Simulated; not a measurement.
# KMn3: one candidate structure, part 2 of 3

Where does KMn3 go from the start given, Cu3Au (L1_2) type (Pm-3m, No. 221)?

DFT PBE, scalar-relativistic, plane waves, PAW. The steps go on from the part before.

**4. Variant: xc lda**

File input.yaml:

```yaml
crystal:
  lattice:
    - [4.3331473259, 0.0, 0.0]
    - [0.0, 4.3331473259, 0.0]
    - [0.0, 0.0, 4.3331473259]
  atoms:
    - { symbol: K, position: [0.0, 0.0, 0.0] }
    - { symbol: Mn, position: [0.0, 0.5, 0.5], spin: 3.99 }
    - { symbol: Mn, position: [0.5, 0.0, 0.5], spin: 3.99 }
    - { symbol: Mn, position: [0.5, 0.5, 0.0], spin: 3.99 }
basis:
  ecutwfc: 420
kpoints:
  mp_grid: { grid: [12, 12, 12] }
hamiltonian:
  xc: lda
scf:
  occupations: { method: gaussian, width: 0.1 }
output:
  forces: true
  eigenvalues: true
  stress: true
magnetization:
  spin_polarized: true
```

On the command line:

```console
$ dft run input.yaml --threads 1 --pin off --max-ram 2560MiB --backend cpu --events-out ev --progress --plain --runs-dir out
```

The log of the run:

```text
Warning: RAYON_NUM_THREADS=1 ignored (pool sized by the plan → 1); use --threads N
Engine: dft, aarch64-unknown-linux-gnu
Pseudopotentials: kind: paw
Pseudopotential: K, paw, valence charge 9, recommended cutoff 420 eV (normal), K.paw
Pseudopotential: Mn, paw, valence charge 15, recommended cutoff 420 eV (normal), Mn.paw
Functional definition: SPW92
  exchange = slater_x
  correlation = pw_c
Crystal: 4 atoms, lattice volume = 81.360 Å³
Basis set: ecut = 420 eV, 1575 PW (Γ)
Bands: 40, of which v1, the nominal top of the filled ones, is band 27 counted from 1 (26 counted from 0)
Symmetry: 48 space group operations
Space group: Pm-3m (ITA 221), of the structure as read, at distance tolerance 4.3e-5 Å
Magnetic group: BNS 221.92 (UNI 1594), of the structure as read, at distance tolerance 4.3e-5 Å
k-points: 84 of 1728
Non-local potential: K, projectors of the file, l = 0: 3, l = 1: 2, l = 2: 2
Non-local potential: Mn, projectors of the file, l = 0: 3, l = 1: 2, l = 2: 3, l = 3: 1
PAW form: soft (Blöchl's): semilocal exchange-correlation on the pseudo side does not see the compensation charge
PAW frozen core: K, regenerated for the run's functional, and the local potential with it (the file was generated under x = pbe(κ = 0.804, μ = 0.2195149727645171), c = pbe(β = 0.06672455060314922))
PAW frozen core: Mn, regenerated for the run's functional, and the local potential with it (the file was generated under x = pbe(κ = 0.804, μ = 0.2195149727645171), c = pbe(β = 0.06672455060314922))
PAW one-centre angular grid: K, 110 points (default); XC on 64 Gauss nodes
PAW one-centre angular grid: Mn, 590 points (default); XC on 64 Gauss nodes
Initial density: superposition of atomic densities (chi_scale 0.1, normalization cell, long waves kept (reshape's long-wave potential 0.00 eV rms))
Starting moments: Σ|m| = 11.97 μB on 3 of 4 sites
Initial wavefunctions: pseudopotential atomic-orbital guess
Functional: x = slater, c = lda
iter 1 solved again at ethr=1.35e-3 eV; its pass at ethr=3.10e-3 eV (dr2=7.31e-1 eV) is discarded
SCF iter   1: F=—  HF=-13012.299334 eV  |F-HF|=—  |Δ(HF+E_count)|=         —  Δρ=1.79e-2 (↑1.79e-2 ↓1.65e-2)  dr2=7.49e-1  dr2_m=3.44e-2  M=11.811 μB ∫|m|=11.843 μB  β_m=0.30  ethr=1.35e-3  ⟨swp⟩=1.0  Hψ=33723  notcnv=0
Mixer restart at iter 1: flushing history
preconditioner: auto → Kerker (q_TF=auto, 2.548 Å⁻¹)  [metal: Δε(μ)=0.005 eV  Ē_g=7.605 eV  σ=0.100 eV  W_gap=0.03  n_scr=26 (ndim 8)  ℏωp=21.8 eV  f_vac=0.000  D(μ)=5.86/eV (n_scr^D=80)]
spin=Collinear: Kerker preconditioning applied to the charge; magnetization (m = ρ↑ − ρ↓) channel mixes plain (no charge-response kernel on spin).
SCF iter   2: F=—  HF=-13012.134241 eV  |F-HF|=—  |Δ(HF+E_count)|=   1.65e-1  Δρ=7.30e-3 (↑6.90e-3 ↓7.30e-3)  dr2=3.34e-2  dr2_m=2.95e-2  M=11.792 μB ∫|m|=11.832 μB  β_m=0.33  ethr=1.35e-3  ⟨swp⟩=2.0  Hψ=10256  notcnv=0
SCF iter   3: F=—  HF=-13012.435978 eV  |F-HF|=—  |Δ(HF+E_count)|=   3.02e-1  Δρ=7.62e-3 (↑7.62e-3 ↓3.87e-3)  dr2=3.30e-2  dr2_m=1.44e-2  M=11.744 μB ∫|m|=11.788 μB  β_m=0.67  ethr=6.18e-5  ⟨swp⟩=2.2  Hψ=10766  notcnv=0  defer=69
SCF iter   4: F=—  HF=-13012.917268 eV  |F-HF|=—  |Δ(HF+E_count)|=   4.81e-1  Δρ=5.26e-3 (↑5.00e-3 ↓5.26e-3)  dr2=8.82e-2  dr2_m=8.16e-4  M=11.635 μB ∫|m|=11.682 μB  β_m=0.83  ethr=6.11e-5  ⟨swp⟩=2.0  Hψ=12505  notcnv=0  defer=247
SCF iter   5: F=—  HF=-13012.990726 eV  |F-HF|=—  |Δ(HF+E_count)|=   7.35e-2  Δρ=7.75e-4 (↑6.80e-4 ↓7.75e-4)  dr2=3.86e-3  dr2_m=7.68e-5  M=11.564 μB ∫|m|=11.610 μB  β_m=0.92  ethr=6.11e-5  ⟨swp⟩=2.3  Hψ=12439  notcnv=0  defer=366
SCF iter   6: F=—  HF=-13012.990399 eV  |F-HF|=—  |Δ(HF+E_count)|=   3.28e-4  Δρ=7.72e-4 (↑7.72e-4 ↓4.94e-4)  dr2=1.65e-3  dr2_m=2.00e-5  M=11.561 μB ∫|m|=11.609 μB  β_m=0.96  ethr=7.15e-6  ⟨swp⟩=1.3  Hψ=7861  notcnv=0  defer=363
SCF iter   7: F=—  HF=-13012.990189 eV  |F-HF|=—  |Δ(HF+E_count)|=   2.10e-4  Δρ=2.21e-4 (↑7.20e-5 ↓2.21e-4)  dr2=4.79e-5  dr2_m=9.26e-6  M=11.559 μB ∫|m|=11.606 μB  β_m=0.98  ethr=3.05e-6  ⟨swp⟩=2.0  Hψ=8604  notcnv=0  defer=363
SCF iter   8: F=—  HF=-13012.990219 eV  |F-HF|=—  |Δ(HF+E_count)|=   3.00e-5  Δρ=8.80e-5 (↑7.81e-5 ↓8.80e-5)  dr2=2.04e-5  dr2_m=1.57e-7  M=11.561 μB ∫|m|=11.609 μB  β_m=0.87  ethr=8.87e-8  ⟨swp⟩=2.0  Hψ=10451  notcnv=0  defer=363
SCF iter   9: F=—  HF=-13012.990216 eV  |F-HF|=—  |Δ(HF+E_count)|=   3.12e-6  Δρ=1.24e-5 (↑1.07e-5 ↓1.24e-5)  dr2=4.83e-7  dr2_m=7.51e-9  M=11.561 μB ∫|m|=11.608 μB  β_m=0.94  ethr=3.78e-8  ⟨swp⟩=2.0  Hψ=8313  notcnv=0  defer=363
SCF iter  10: F=—  HF=-13012.990216 eV  |F-HF|=—  |Δ(HF+E_count)|=   7.06e-8  Δρ=4.11e-6 (↑4.11e-6 ↓3.57e-6)  dr2=4.32e-8  dr2_m=5.66e-10  M=11.561 μB ∫|m|=11.608 μB  β_m=0.97  ethr=8.94e-10  ⟨swp⟩=2.1  Hψ=8419  notcnv=0  defer=363
SCF iter  11: F=-13012.990216 eV  HF=-13012.990216 eV  |F-HF|=6.00e-11  |Δ(HF+E_count)|=  6.66e-10  Δρ=3.22e-7 (↑2.81e-7 ↓3.22e-7)  dr2=3.48e-10  dr2_m=4.10e-12  M=11.561 μB ∫|m|=11.608 μB  ethr=8.00e-11  ⟨swp⟩=6.5  Hψ=25418  notcnv=0
SCF 1 converged in 11 iterations: F = -13012.990216 eV  dr2 = 3.48e-10
SCF converged after 11 iterations
Magnetization: 11.5606 μB (32.7803 up, 21.2197 down)
Absolute magnetization: 11.6088 μB (∫|ρ↑−ρ↓|, with the PAW one-centre terms)
Spin contamination: 0.1960 ħ² per cell (⟨S²⟩ above its minimum at these occupations)
Per-site moments (μB) at R_I (Å): [(0.0077595864550888596, 1.2638991164350009), (3.7494282208100262, 1.2638991164350009), (3.7494282208100285, 1.2638991164350009), (3.7494282208100285, 1.2638991164350009)]
Free energy (F): -13012.990216 eV
Harris-Foulkes:  -13012.990216 eV  (|F-HF|=6.00e-11)
Internal energy: -13012.951855 eV  (E = F + TS)
E sigma→0 (E₀):  -13012.971036 eV
Entropy (-TS):   -0.038361 eV (-9.590 meV/atom)
Fermi energy:    9.540756 eV
--- Per-component energies (eV) ---
  E_band       = -987.431873
  E_kinetic    = 1157.207316
  E_local      = -7312.036689  (includes V_loc(G=0)·N_el)
  E_nonlocal   = 779.852658
  E_hartree    = 2963.265428
  E_xc         = -461.633049
  E_vxc        = -586.327324  (∫ρ·V_xc dr)
  E_paw        = -4486.293523  (= ΣΔE_a)
  E_vpaw       = -952.658846  (= ΣTr[D̂ρ^β])
  E_aug_tail   = -0.000034  (compensation charges beyond the density's cutoff)
  E_ewald      = -5654.723321
  E_core_change = 1.409359  (= ΣΔE_core)
  E_smearing   = -0.038361  (= −TS)
  E_closure    = 0.000000  (closes the sum)
  Σ components = -13012.990216   (vs F -13012.990216, Δ=0.00e0)
--- Forces (eV/Å), atoms counted from 1 ---
  atom   1  K      0.00000000     0.00000000    -0.00000000
  atom   2  Mn     0.00000000    -0.00000000    -0.00000000
  atom   3  Mn     0.00000000    -0.00000000    -0.00000000
  atom   4  Mn     0.00000000     0.00000000     0.00000000
  max |Σ_I F_I| component: 1.39e-28 eV/Å
--- Stress (GPa, compression-positive) ---
       -6.295941      -0.000000       0.000000
        0.000000      -6.295941      -0.000000
        0.000000      -0.000000      -6.295941
  P = ⅓ Tr σ = -6.2959 GPa (-62.959 kbar)
--- Band table (eV; the first three rows and the last of 168) ---
  k-point 0 ↑: bands = ["-70.4873", "-70.4779", "-70.4779", "-39.6489", "-39.6489", "-39.6489", "-39.6372", "-39.6372", "-39.6372", "-39.4804", "-39.4804", "-39.4804", "-20.0944", "-3.9356", "-3.9356", "-3.9356", "3.6085", "6.2798", "6.2798", "6.3440", "6.5640", "6.5640", "6.5640", "7.6259", "7.6259", "7.6259", "8.1683", "8.1683", "8.3441", "8.6364", "8.6364", "8.6364", "11.6050", "11.6050", "11.6050", "12.6493", "12.6493", "17.0687", "17.0687", "17.0687"]
  k-point 1 ↑: bands = ["-70.4871", "-70.4780", "-70.4779", "-39.6487", "-39.6487", "-39.6487", "-39.6373", "-39.6373", "-39.6372", "-39.4807", "-39.4805", "-39.4805", "-20.0938", "-3.9502", "-3.9359", "-3.9359", "3.6784", "6.2994", "6.3140", "6.3665", "6.5774", "6.5851", "6.5851", "7.6119", "7.6325", "7.6325", "8.1498", "8.1692", "8.3250", "8.5710", "8.5710", "8.6365", "11.0303", "11.6685", "11.6685", "12.6592", "13.1520", "16.7076", "16.7076", "17.0629"]
  k-point 2 ↑: bands = ["-70.4867", "-70.4785", "-70.4779", "-39.6480", "-39.6479", "-39.6479", "-39.6377", "-39.6377", "-39.6373", "-39.4816", "-39.4809", "-39.4809", "-20.0922", "-3.9897", "-3.9366", "-3.9366", "3.8835", "6.3453", "6.4128", "6.4346", "6.6159", "6.6482", "6.6482", "7.5715", "7.6493", "7.6493", "8.0961", "8.1691", "8.2702", "8.3988", "8.3988", "8.6366", "10.1236", "11.8274", "11.8274", "12.6896", "13.8682", "16.2253", "16.2253", "16.7305"]
  k-point 83 ↓: bands = ["-66.7038", "-66.7038", "-66.7038", "-35.9698", "-35.9698", "-35.9698", "-35.9155", "-35.9155", "-35.9155", "-35.8964", "-35.8159", "-35.8159", "-20.0613", "-4.0168", "-4.0168", "-4.0168", "7.8386", "7.8386", "7.8386", "9.1514", "9.5528", "10.2702", "10.2702", "10.2702", "10.8407", "10.8407", "10.8407", "11.0593", "11.0593", "11.2963", "11.2963", "11.2963", "11.7930", "11.7930", "11.7930", "13.3531", "13.3531", "13.3531", "18.1364", "18.1364"]
```

Wall time 46 s (1 thread of Arm Neoverse V1, shared host); peak memory 0.63 GiB.

| run | ending | energy change | pressure (GPa) | gap (eV) | abs. moment (μB) | force (eV/Å) | cycles | time |
| --- | --- | --- | --- | --- | --- | --- | --- | --- |
| step 3 | converged | - | 0.0 | 0.00 | 11.74 | 0.00 | - | 2.5 min |
| variant | converged | not comparable | -6.3 | 0.00 | 11.61 | 0.00 | 11 | 46 s |

Total energies don't compare across a change of functional; the pressure goes from 0.0 to -6.3 GPa and the absolute moment goes from 11.74 to 11.61 μB. At this fixed cell a lower pressure means that this functional prefers a smaller volume than the reference.

**5. Relaxation repeated from the new cell**

File input.yaml:

```yaml
crystal:
  lattice:
    - [4.3331473259, 0.0, 0.0]
    - [0.0, 4.3331473259, 0.0]
    - [0.0, 0.0, 4.3331473259]
  atoms:
    - { symbol: K, position: [0.0, 0.0, 0.0] }
    - { symbol: Mn, position: [0.0, 0.5, 0.5], spin: 4.19 }
    - { symbol: Mn, position: [0.5, 0.0, 0.5], spin: 4.19 }
    - { symbol: Mn, position: [0.5, 0.5, 0.0], spin: 4.19 }
basis:
  ecutwfc: 420
kpoints:
  mp_grid: { grid: [12, 12, 12] }
hamiltonian:
  xc: pbe
scf:
  occupations: { method: gaussian, width: 0.1 }
output:
  forces: true
  stress: true
  eigenvalues: true
  populations: true
magnetization:
  spin_polarized: true
relax:
  adjacent_minimum: "off"
  f_tol: 0.01
  max_steps: 80
  cell: { stress_tol: 0.05 }
```

On the command line:

```console
$ dft run input.yaml --threads 1 --pin off --max-ram 2560MiB --backend cpu --events-out ev --progress --plain --runs-dir out
```

The log of the run, shortened:

```text
Warning: RAYON_NUM_THREADS=1 ignored (pool sized by the plan → 1); use --threads N
[...]
[... 4 set-up lines as earlier in the session ...]
[...]
Crystal: 4 atoms, lattice volume = 81.360 Å³
[...]
    - [4.3331473259, 0.0, 0.0]
    - [0.0, 4.3331473259, 0.0]
    - [0.0, 0.0, 4.3331473259]
  atoms:
    - { symbol: K, position: [0.0, 0.0, 0.0] }
    - { symbol: Mn, position: [0.0, 0.5, 0.5] }
    - { symbol: Mn, position: [0.5, 0.0, 0.5] }
    - { symbol: Mn, position: [0.5, 0.5, 0.0] }
--- Löwdin populations: 4 sites ---
  site symbol       q [e]    m [muB]
     0      K      8.8513    -0.0242
     1     Mn     14.7971     3.9210
     2     Mn     14.7971     3.9210
     3     Mn     14.7971     3.9210
  spilling = 0.014024 (of n_electrons = 54.000000)
```

It took 84 s on 1 thread of Arm Neoverse V1, shared host; peak memory 0.63 GiB.

The steps of the relaxation:

| step | energy from step 1 (eV/cell) | largest force component (eV/Å) | pressure (GPa) | volume (Å³) |
| --- | --- | --- | --- | --- |
| 1 | 0.0000 | 0.0000 | 0.03 | 81.36 |
| 2 | 0.0000 | 0.0000 | 0.03 | 81.36 |

Step 1 is the start. Step 2 repeats the geometry before it on a plane-wave basis chosen anew for that cell, so its energy need not be comparable with the rows above.

|  | before | after | change |
| --- | --- | --- | --- |
| a (Å) | 4.333 | 4.333 | 0.0 % |
| b (Å) | 4.333 | 4.333 | 0.0 % |
| c (Å) | 4.333 | 4.333 | 0.0 % |
| volume (Å³/atom) | 20.34 | 20.34 | 0.0 % |
| shortest distance (Å) | 3.064 | 3.064 | 0.0 % |
| space group (0.01 Å) | Pm-3m | Pm-3m | same |

The run keeps the 48 symmetry operations of the start, so it could not have lowered the symmetry.

Per atom:

| atom | moment in the atom's sphere (μB) | Löwdin electrons |
| --- | --- | --- |
| K1 | -0.01 | 8.85 |
| Mn2 | 3.81 | 14.80 |
| Mn3 | 3.81 | 14.80 |
| Mn4 | 3.81 | 14.80 |

The Löwdin counts miss 0.76 of the 54 electrons, which the atomic orbitals do not span, so they are no charges.

(Part 2 of 3 ends here.)
